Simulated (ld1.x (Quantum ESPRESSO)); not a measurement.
**An ultrasoft potential for Yb, from input to tests**

Do these settings give a usable potential? It is generated, then checked for transferability, scattering, ghosts and hardness.

Method: ld1.x (Quantum ESPRESSO) 7.5, PBE, scalar-relativistic.

15 further runs of the same task are left out: 12 that didn't finish, 3 set aside as unsound or not needed.

## (1) The atom and the settings

The settings as typed:

| Quantity | Value |
| --- | --- |
| element | ytterbium (Yb, Z = 70) |
| type | ultrasoft |
| frozen core | [Kr] 4d10 |
| valence charge | 24 |
| reference configuration | 4f13.5 5s2 5p6 5d0.5 6s2 6p0 |
| partial waves | 5s (bound): rcut 2.25, rcutus 2.55 bohr; 6s (bound): rcut 2.25, rcutus 2.55 bohr; 5p (bound): rcut 2.05, rcutus 2.80 bohr; 6p (bound, empty): rcut 2.05, rcutus 2.80 bohr; 5d (bound): rcut 2.10, rcutus 2.70 bohr; 5d channel at 3.2 Ry: rcut 2.10, rcutus 2.70 bohr; 4f (bound): rcut 1.20, rcutus 1.30 bohr; 4f channel at 3.6 Ry: rcut 1.20, rcutus 1.30 bohr |
| local potential | all-electron potential smoothed inside 1.05 bohr (lloc = -1) |
| core correction | Bessel-smoothed model core inside 1.25 bohr |
| augmentation charge | PSQ, inside the norm-conserving radii |

## (2) Generation

Yb.in reads:

```
 &input
   title='Yb', zed=70., rel=1, dft='PBE', iswitch=3,
   config='[Xe] 4f13.5 5d0.5 6s2 6p0',
   nld=4, rlderiv=3.05, eminld=-6.0, emaxld=5.0, deld=0.02
 /
 &inputp
   pseudotype=3, tm=.true., lloc=-1, rcloc=1.05,
   nlcc=.true., new_core_ps=.true., rcore=1.25,
   which_augfun='PSQ', rmatch_augfun_nc=.true.,
   file_pseudopw='Yb.UPF', file_wfcaegen='ae.wfc', file_wfcncgen='nc.wfc', file_beta='beta', file_chi='chi', file_wfcusgen='us.wfc'
 /
8
5S  1  0   2.00   0.00  2.25  2.55  0.0
6S  2  0   2.00   0.00  2.25  2.55  0.0
5P  2  1   6.00   0.00  2.05  2.80  0.0
6P  3  1   0.00   0.00  2.05  2.80  0.0
5D  3  2   0.50   0.00  2.10  2.70  0.0
5D  3  2   0.00   3.20  2.10  2.70  0.0
4F  4  3  13.50   0.00  1.20  1.30  0.0
4F  4  3   0.00   3.60  1.20  1.30  0.0
 &test
   configts(1)='4f13.5 5s2 5p6 5d0.5 6s2 6p0'
 /
```

Command:

```bash
$ ld1.x < Yb.in > Yb.out
```

What the program wrote to Yb.out (without the banner and most projector matrices):

```text
     Program LD1 v.7.5
     --------------------------- All-electron run ----------------------------

     Yb
     scalar relativistic calculation

     atomic number is 70.00
     dft =PBE   lsd =0 sic =0 latt =0  beta=0.20 tr2=1.0E-14
     Exchange-correlation= PBE
                           (   1   4   3   4   0   0   0)
     mesh =1269 r(mesh) =  99.63413 a.u. xmin = -7.00 dx = 0.01250
     1 Ry =  13.60569312 eV, c = 137.03599908

     n l     nl                  e(Ry)          e(Ha)          e(eV)
     1 0     1S 1( 2.00)     -4501.7329     -2250.8664    -61249.1963
     2 0     2S 1( 2.00)      -762.9199      -381.4600    -10380.0545
     2 1     2P 1( 6.00)      -672.3511      -336.1755     -9147.8027
     3 0     3S 1( 2.00)      -172.1892       -86.0946     -2342.7529
     3 1     3P 1( 6.00)      -144.8931       -72.4465     -1971.3710
     4 0     4S 1( 2.00)       -34.0996       -17.0498      -463.9488
     4 1     4P 1( 6.00)       -25.1382       -12.5691      -342.0220
     3 2     3D 1(10.00)      -111.6844       -55.8422     -1519.5430
     5 0     5S 1( 2.00)        -4.2053        -2.1027       -57.2163
     5 1     5P 1( 6.00)        -2.1549        -1.0775       -29.3196
     4 2     4D 1(10.00)       -13.3483        -6.6742      -181.6133
     4 3     4F 1(13.50)        -0.4611        -0.2305        -6.2730
     5 2     5D 1( 0.50)        -0.0954        -0.0477        -1.2984
     6 0     6S 1( 2.00)        -0.3171        -0.1586        -4.3145
     6 1     6P 1( 0.00)        -0.0933        -0.0466        -1.2692

     final scf error:  8.4E-15 reached in  42 iterations

     Etot =  -28119.482685 Ry,  -14059.741342 Ha, -382585.052185 eV

     Ekin =   30648.295149 Ry,   15324.147575 Ha,  416991.298546 eV
     Encl =  -69207.532944 Ry,  -34603.766472 Ha, -941616.455039 eV
     Eh   =   11024.929483 Ry,    5512.464742 Ha,  150001.807248 eV
     Exc  =    -585.174373 Ry,    -292.587186 Ha,   -7961.702941 eV

     normalization and overlap integrals

     s(1S/1S) =  1.000000  <r> =   0.0197  <r2> =    0.0005  r(max) =   0.0123
     s(2S/2S) =  1.000000  <r> =   0.0833  <r2> =    0.0082  r(max) =   0.0708
     s(2P/2P) =  1.000000  <r> =   0.0741  <r2> =    0.0067  r(max) =   0.0572
     s(3S/3S) =  1.000000  <r> =   0.2167  <r2> =    0.0537  r(max) =   0.1997
     s(3P/3P) =  1.000000  <r> =   0.2162  <r2> =    0.0542  r(max) =   0.1972
     s(4S/4S) =  1.000000  <r> =   0.4877  <r2> =    0.2686  r(max) =   0.4557
     s(4P/4P) =  1.000000  <r> =   0.5180  <r2> =    0.3053  r(max) =   0.4790
     s(3D/3D) =  1.000000  <r> =   0.1961  <r2> =    0.0451  r(max) =   0.1595
     s(5S/5S) =  1.000000  <r> =   1.2003  <r2> =    1.6240  r(max) =   1.0661
     s(5P/5P) =  1.000000  <r> =   1.4331  <r2> =    2.3447  r(max) =   1.2232
     s(4D/4D) =  1.000000  <r> =   0.5594  <r2> =    0.3633  r(max) =   0.4912
     s(4F/4F) =  1.000000  <r> =   0.7630  <r2> =    0.7939  r(max) =   0.4790
     s(5D/5D) =  1.000000  <r> =   3.2601  <r2> =   13.8976  r(max) =   1.9670
     s(6S/6S) =  1.000000  <r> =   3.7926  <r2> =   16.4322  r(max) =   3.2027
     s(6P/6P) =  1.000000  <r> =   5.6095  <r2> =   36.6381  r(max) =   4.4884

     ------------------------ End of All-electron run ------------------------

     --------------------- Generating US pseudopotential ---------------------

      Generating local potential from pseudized AE potential:
      Matching radius rcloc =   1.0500

      Local pseudo, rcloc= 1.053 Estimated cut-off energy=    22.42 Ry

      Computing core charge for nlcc:

       r > 1.25 : true rho core
      Core charge pseudized with two Bessel functions
      Integrated core pseudo-charge :   4.32
      Wfc-us  5S rcutus= 2.526  Estimated cut-off energy=     9.19 Ry
      Wfc-us  6S rcutus= 2.526  Estimated cut-off energy=    18.70 Ry
      Wfc-us  5P rcutus= 2.791  Estimated cut-off energy=    11.29 Ry
      Wfc-us  6P rcutus= 2.791  Estimated cut-off energy=    21.23 Ry
      Wfc-us  5D rcutus= 2.722  Estimated cut-off energy=    15.23 Ry
      Wfc-us  5D rcutus= 2.722  Estimated cut-off energy=    14.63 Ry
      Wfc-us  4F rcutus= 1.286  Estimated cut-off energy=    96.46 Ry
      Wfc-us  4F rcutus= 1.286  Estimated cut-off energy=    83.06 Ry

     Q pseudized with Bessel functions
     Expected ecutrho=     475.5859 due to l1=  3   l2=  3

     ------------------- End of pseudopotential generation -------------------

     [... the all-electron block is printed once more ...]


     Computing logarithmic derivative in   3.06569
     Computing logarithmic derivative in   3.06569
     Computing the partial wave expansion
     R is outside the sphere for l=    0 j= 0.00
     R is outside the sphere for l=    0 j= 0.00
     R is outside the sphere for l=    1 j= 0.00
     R is outside the sphere for l=    1 j= 0.00
     R is outside the sphere for l=    2 j= 0.00
     R is outside the sphere for l=    2 j= 0.00
     R is outside the sphere for l=    3 j= 0.00
     R is outside the sphere for l=    3 j= 0.00

     ---------------------- Testing the pseudopotential ----------------------

     Yb
     scalar relativistic calculation

     atomic number is 70.00   valence charge is 24.00
     dft =PBE   lsd =0 sic =0 latt =0  beta=0.20 tr2=1.0E-14
     mesh =1269 r(mesh) =  99.63413 xmin = -7.00 dx = 0.01250

     n l     nl             e AE (Ry)        e PS (Ry)    De AE-PS (Ry)
     4 3     4F   1(13.50)       -0.46106       -0.46102       -0.00004
     1 0     5S   1( 2.00)       -4.20532       -4.20531       -0.00001
     2 1     5P   1( 6.00)       -2.15495       -2.15494       -0.00000
     3 2     5D   1( 0.50)       -0.09543       -0.09543        0.00000
     2 0     6S   1( 2.00)       -0.31711       -0.31711       -0.00000
     3 1     6P   1( 0.00)       -0.09328       -0.09330        0.00002

     eps = 2.5E-15  iter =  9

     Etot =  -28119.482685 Ry,  -14059.741342 Ha, -382585.052185 eV
     Etotps =  -544.475012 Ry,    -272.237506 Ha,   -7407.959930 eV

     Ekin =      94.050807 Ry,      47.025404 Ha,    1279.626423 eV
     Encl =   -1453.166211 Ry,    -726.583106 Ha,  -19771.333527 eV
     Ehrt =     520.542979 Ry,     260.271490 Ha,    7082.348035 eV
     Ecxc =     -63.507589 Ry,     -31.753794 Ha,    -864.064762 eV
     (Ecc =      -7.451790 Ry,      -3.725895 Ha,    -101.386773 eV)
     Epseu=     357.605001 Ry,     178.802500 Ha,    4865.463901 eV

     ---------------------- End of pseudopotential test ----------------------
```

Wall time 2.2 s (1 thread of Neoverse-V2, shared host). This counts the later configuration tests of the new file too.

All-electron and pseudo partial waves u(r) = r·R(r), from the program's wave files:

| r (bohr) | 5d AE | 5d PS |
| --- | --- | --- |
| 0.140 | 0.1336 | 0.0008 |
| 0.280 | -0.0946 | 0.0064 |
| 0.420 | -0.2134 | 0.0210 |
| 0.560 | -0.1439 | 0.0471 |
| 0.700 | -0.0003 | 0.0861 |
| 0.840 | 0.1471 | 0.1369 |
| 0.980 | 0.2722 | 0.1972 |
| 1.120 | 0.3693 | 0.2631 |
| 1.260 | 0.4406 | 0.3298 |
| 1.400 | 0.4902 | 0.3927 |
| 1.540 | 0.5228 | 0.4475 |
| 1.680 | 0.5424 | 0.4912 |
| 1.820 | 0.5522 | 0.5221 |
| 1.960 | 0.5548 | 0.5404 |
| 2.100 | 0.5524 | 0.5474 |
| 2.240 | 0.5463 | 0.5457 |
| 2.380 | 0.5376 | 0.5382 |
| 2.520 | 0.5273 | 0.5276 |
| 2.660 | 0.5158 | 0.5159 |
| 2.800 | 0.5037 | 0.5037 |
| 2.940 | 0.4912 | 0.4912 |
| 3.080 | 0.4783 | 0.4783 |
| 3.220 | 0.4652 | 0.4652 |
| 3.360 | 0.4520 | 0.4520 |
| 3.500 | 0.4387 | 0.4387 |
| 3.640 | 0.4253 | 0.4253 |

## (3) Configuration tests

Yb.test.in reads:

```
 &input
   title='Yb', zed=70., rel=1, dft='PBE', iswitch=2,
   config='[Xe] 4f13.5 5d0.5 6s2 6p0'
 /
 &test
   file_pseudo='Yb.UPF', nconf=8,
   configts(1)='4f13.5 5s2 5p6 5d0.5 6s2 6p0',
   configts(2)='4f14 5s2 5p6 5d0 6s2 6p0',
   configts(3)='4f14 5s2 5p6 5d0 6s1 6p0',
   configts(4)='4f14 5s2 5p6 5d0 6s0 6p0',
   configts(5)='4f14 5s2 5p6 5d0 6s0 6p2',
   configts(6)='4f13 5s2 5p6 5d0 6s2 6p0',
   configts(7)='4f14 5s2 5p6 5d0 6s0 6p1',
   configts(8)='4f13 5s2 5p6 5d0 6s0 6p0'
 /
```

Command:

```bash
$ ld1.x < Yb.test.in > Yb.test.out
```

Yb.test.out, the pseudopotential blocks, each with the warnings that came before it:

```text
     ---------------------- Testing the pseudopotential ----------------------

     Yb
     scalar relativistic calculation

     atomic number is 70.00   valence charge is 24.00
     dft =PBE   lsd =0 sic =0 latt =0  beta=0.20 tr2=1.0E-14
     mesh =1269 r(mesh) =  99.63413 xmin = -7.00 dx = 0.01250

     n l     nl             e AE (Ry)        e PS (Ry)    De AE-PS (Ry)
     4 3     4F   1(13.50)       -0.46106       -0.46102       -0.00004
     1 0     5S   1( 2.00)       -4.20532       -4.20531       -0.00001
     2 1     5P   1( 6.00)       -2.15495       -2.15494       -0.00000
     3 2     5D   1( 0.50)       -0.09543       -0.09543        0.00000
     2 0     6S   1( 2.00)       -0.31711       -0.31711       -0.00000
     3 1     6P   1( 0.00)       -0.09328       -0.09330        0.00002

     eps = 2.5E-15  iter =  9

     Etot =  -28119.482685 Ry,  -14059.741342 Ha, -382585.052185 eV
     Etotps =  -544.475012 Ry,    -272.237506 Ha,   -7407.959930 eV

     Ekin =      94.050807 Ry,      47.025404 Ha,    1279.626423 eV
     Encl =   -1453.166211 Ry,    -726.583106 Ha,  -19771.333527 eV
     Ehrt =     520.542979 Ry,     260.271490 Ha,    7082.348035 eV
     Ecxc =     -63.507589 Ry,     -31.753794 Ha,    -864.064762 eV
     (Ecc =      -7.451790 Ry,      -3.725895 Ha,    -101.386773 eV)
     Epseu=     357.605001 Ry,     178.802500 Ha,    4865.463901 eV

     ---------------------- End of pseudopotential test ----------------------

     Warning: n=1, l=0 expected 0 nodes, found 1
     Warning: n=2, l=1 expected 0 nodes, found 1
     Warning: n=3, l=1 expected 1 nodes, found 2
     Warning: n=4, l=3 expected 0 nodes, found 1
     ---------------------- Testing the pseudopotential ----------------------

     Yb
     [...]
     n l     nl             e AE (Ry)        e PS (Ry)    De AE-PS (Ry)
     4 3     4F   1(14.00)       -0.22136       -0.16251       -0.05885  !
     1 0     5S   1( 2.00)       -4.03678       -4.01570       -0.02107  !
     2 1     5P   1( 6.00)       -2.01541       -2.01256       -0.00285
     3 2     5D   1( 0.00)       -0.04894       -0.05711        0.00818  !
     2 0     6S   1( 2.00)       -0.28800       -0.28811        0.00011
     3 1     6P   1( 0.00)       -0.08127       -0.08127        0.00000

     eps = 8.8E-15  iter = 39

     Etot =  -28119.618122 Ry,  -14059.809061 Ha, -382586.894904 eV
     Etotps =  -544.588744 Ry,    -272.294372 Ha,   -7409.507334 eV
     dEtot_ae =      -0.135437 Ry
     dEtot_ps =      -0.113732 Ry,   Delta E=      -0.021705 Ry

     [...]
     ---------------------- End of pseudopotential test ----------------------

     ---------------------- Testing the pseudopotential ----------------------

     Yb
     [...]
     n l     nl             e AE (Ry)        e PS (Ry)    De AE-PS (Ry)
     4 3     4F   1(14.00)       -0.71593       -0.65148       -0.06445  !
     1 0     5S   1( 2.00)       -4.53711       -4.51142       -0.02569  !
     2 1     5P   1( 6.00)       -2.51482       -2.50816       -0.00665  !
     3 2     5D   1( 0.00)       -0.47471       -0.48359        0.00889  !
     2 0     6S   1( 1.00)       -0.68165       -0.67900       -0.00265
     3 1     6P   1( 0.00)       -0.40642       -0.40642        0.00000

     eps = 7.9E-15  iter = 12

     Etot =  -28119.138079 Ry,  -14059.569039 Ha, -382580.363581 eV
     Etotps =  -544.109564 Ry,    -272.054782 Ha,   -7402.987759 eV
     dEtot_ae =       0.344606 Ry
     dEtot_ps =       0.365448 Ry,   Delta E=      -0.020842 Ry

     [...]
     ---------------------- End of pseudopotential test ----------------------

     ---------------------- Testing the pseudopotential ----------------------

     Yb
     [...]
     n l     nl             e AE (Ry)        e PS (Ry)    De AE-PS (Ry)
     4 3     4F   1(14.00)       -1.29606       -1.22985       -0.06621  !
     1 0     5S   1( 2.00)       -5.12455       -5.08998       -0.03457  !
     2 1     5P   1( 6.00)       -3.09810       -3.08273       -0.01538  !
     3 2     5D   1( 0.00)       -0.98342       -0.98784        0.00442
     2 0     6S   1( 0.00)       -1.12126       -1.11316       -0.00810  !
     3 1     6P   1( 0.00)       -0.76823       -0.76823        0.00000

     eps = 1.8E-15  iter = 11

     Etot =  -28118.238053 Ry,  -14059.119027 Ha, -382568.118113 eV
     Etotps =  -543.214572 Ry,    -271.607286 Ha,   -7390.810768 eV
     dEtot_ae =       1.244631 Ry
     dEtot_ps =       1.260440 Ry,   Delta E=      -0.015809 Ry

     [...]
     ---------------------- End of pseudopotential test ----------------------
```

4 tests gave no usable energy difference (4f14 5s2 5p6 5d0 6s0 6p2; 4f13 5s2 5p6 5d0 6s2 6p0; 4f14 5s2 5p6 5d0 6s0 6p1; 4f13 5s2 5p6 5d0 6s0 6p0); the test run stopped with "negative rho".

Energies count from the reference configuration 4f13.5 5s2 5p6 5d0.5 6s2 6p0; the error is all-electron less pseudo. A star marks tests that logged a warning.

| valence configuration | charge | ΔE all-electron (eV) | error AE − PS (meV) |
| --- | --- | --- | --- |
| 4f14 5s2 5p6 5d0 6s2 6p0 * | 0 | -1.843 | -295 |
| 4f14 5s2 5p6 5d0 6s1 6p0 | +1 | 4.689 | -284 |
| 4f14 5s2 5p6 5d0 6s0 6p0 | +2 | 16.934 | -215 |

## (4) Does it scatter like the atom?

Taken from the files of the generation run. The phase is arctan(r·u′/u) with u = r·R, unwrapped, with energies in Ry. A pole is an energy at which the radial function vanishes at the test radius. The pseudo phase is shifted by a multiple of π to meet the all-electron one at the reference energy. Levels narrower than the energy grid can be missing from the poles. Left out: s, p, where the overlap operator is not positive , so their phases aren't trusted. The last column is the largest difference on the grid between −1 and +1 Ry.

| channel | radius (bohr) | reference (Ry) | poles AE | poles PS | window around the reference with phases within 0.05 rad (Ry) | largest difference near zero (rad) |
| --- | --- | --- | --- | --- | --- | --- |
| d | 3.07 | -0.10 | 0.51 | 0.51, 4.96 | the whole range | 0.003 |
| f | 3.07 | -0.46 | -0.45, 3.21 | -0.45, 3.21 | the whole range | 0.000 |

Phases (rad) along the scan:

| E (Ry) | d AE | d PS | f AE | f PS |
| --- | --- | --- | --- | --- |
| -6.00 | 1.437 | 1.437 | 1.445 | 1.445 |
| -5.48 | 1.430 | 1.430 | 1.439 | 1.439 |
| -4.96 | 1.423 | 1.423 | 1.433 | 1.433 |
| -4.44 | 1.414 | 1.414 | 1.427 | 1.427 |
| -3.92 | 1.404 | 1.404 | 1.419 | 1.419 |
| -3.40 | 1.391 | 1.391 | 1.410 | 1.410 |
| -2.88 | 1.375 | 1.374 | 1.399 | 1.399 |
| -2.36 | 1.352 | 1.352 | 1.385 | 1.385 |
| -1.84 | 1.319 | 1.319 | 1.367 | 1.367 |
| -1.32 | 1.264 | 1.263 | 1.342 | 1.342 |
| -0.80 | 1.138 | 1.137 | 1.301 | 1.301 |
| -0.28 | 0.454 | 0.453 | -1.841 | -1.840 |
| 0.24 | -1.394 | -1.395 | -1.944 | -1.944 |
| 0.76 | -1.661 | -1.664 | -2.127 | -2.127 |
| 1.28 | -1.807 | -1.812 | -2.750 | -2.749 |
| 1.80 | -2.026 | -2.036 | -4.069 | -4.067 |
| 2.32 | -2.774 | -2.800 | -4.496 | -4.496 |
| 2.84 | -4.096 | -4.099 | -4.647 | -4.647 |
| 3.36 | -4.453 | -4.453 | -4.735 | -4.735 |
| 3.88 | -4.580 | -4.582 | -4.811 | -4.811 |
| 4.40 | -4.648 | -4.655 | -4.906 | -4.906 |
| 4.92 | -4.695 | -4.709 | -5.103 | -5.100 |

## (5) Plane-wave convergence, by spherical Bessel functions

A separate test, outside the generator: the pseudo-atom's Hamiltonian at the reference potential is diagonalised in spherical Bessel functions j_l(qr) that vanish at 20 bohr, with q² up to the cutoff.

No cutoffs are read. The overlap operator is not positive in s, p (lowest eigenvalue -1.206), so the test is not defined there. The ghost test is not conclusive.

## (6) Summary of results

| quantity | value |
| --- | --- |
| cutoffs | not determined |
| bound ghosts | not determined |
| largest test error (AE − PS) | -295 meV, for 4f14 5s2 5p6 5d0 6s2 6p0 (this test logged a warning) (4 tests unsolved) |
| largest phase difference near zero energy, channels read | 0.003 rad |
| lowest eigenvalue of the overlap (Bessel basis) | -1.206 (p) |
| density cutoff estimated by the generator | 476 Ry |

The overlap operator is not positive definite in s, p, so a plane-wave run would break down once the basis is large enough. By total energies transferability is poor: the largest error is 295 meV on 1.8 eV, for 4f14 5s2 5p6 5d0 6s2 6p0. The test run broke off, so later configurations gave nothing; the verdict rests on few tests. No cutoffs are read. Ghosts could not be judged. Near zero energy the phases of the channels with partial waves that could be evaluated agree within 0.003 rad. All of this concerns the isolated atom, not yet a solid.
